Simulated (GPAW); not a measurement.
PtSe:

```
Pt Se
1.0
     0.00000    2.79841    2.79841
     2.79841    0.00000    2.79841
     2.79841    2.79841    0.00000
Pt Se
1 1
Direct
  0.50000 0.50000 0.50000
  0.00000 0.00000 0.00000
```

The cell comes from a database or a generator and needn't be the stable form of this composition.

- Program: GPAW 26.7.0
- Task: relaxation of cell and atoms
- Functional: BLYP
- Dispersion: D3(op)
- Potentials or basis: PAW data sets generated in the run's folder for this functional
- Cutoff: 600 eV
- Basis: pw
- k mesh: 8 × 8 × 8
- Occupations: fermi-dirac, width 0.05 eV
- Spin: no spin polarisation

At the start: pressure -13.7 GPa; volume 21.91 Å³/atom.

Q: How do energy, volume and symmetry change on relaxing?

A: Over 5 steps the energy falls by 166.5 meV/atom and the volume is 18.64 Å³/atom (-14.9 %); space group Fm-3m (No. 225, to 0.05 Å).

The path:
```csv
step,energy change (eV),largest force (eV/Å),pressure (GPa),volume (Å³)
1,0.0000,0.0000,-13.74,43.83
2,-0.1368,0.0000,-11.46,42.10
3,-0.3077,0.0000,5.61,35.81
4,-0.3321,0.0000,-0.99,37.55
5,-0.3330,0.0000,-0.06,37.28
```

Final structure:
```
Pt Se
1.0
     0.00000    2.65138    2.65138
     2.65138    0.00000    2.65138
     2.65138    2.65138    0.00000
Pt Se
1 1
Direct
  0.50000 0.50000 0.50000
  0.00000 0.00000 0.00000
```

Caveat: the real-space grid changes only in steps as the cell moves; pairwise dispersion overbinds metals, which lowers pressure and volume.

Timing: a run of the GPAW calculation behind this (2 atoms in its input) needed 94 s of wall time on one thread of Arm Neoverse V1. The host was shared, so the time is rough.
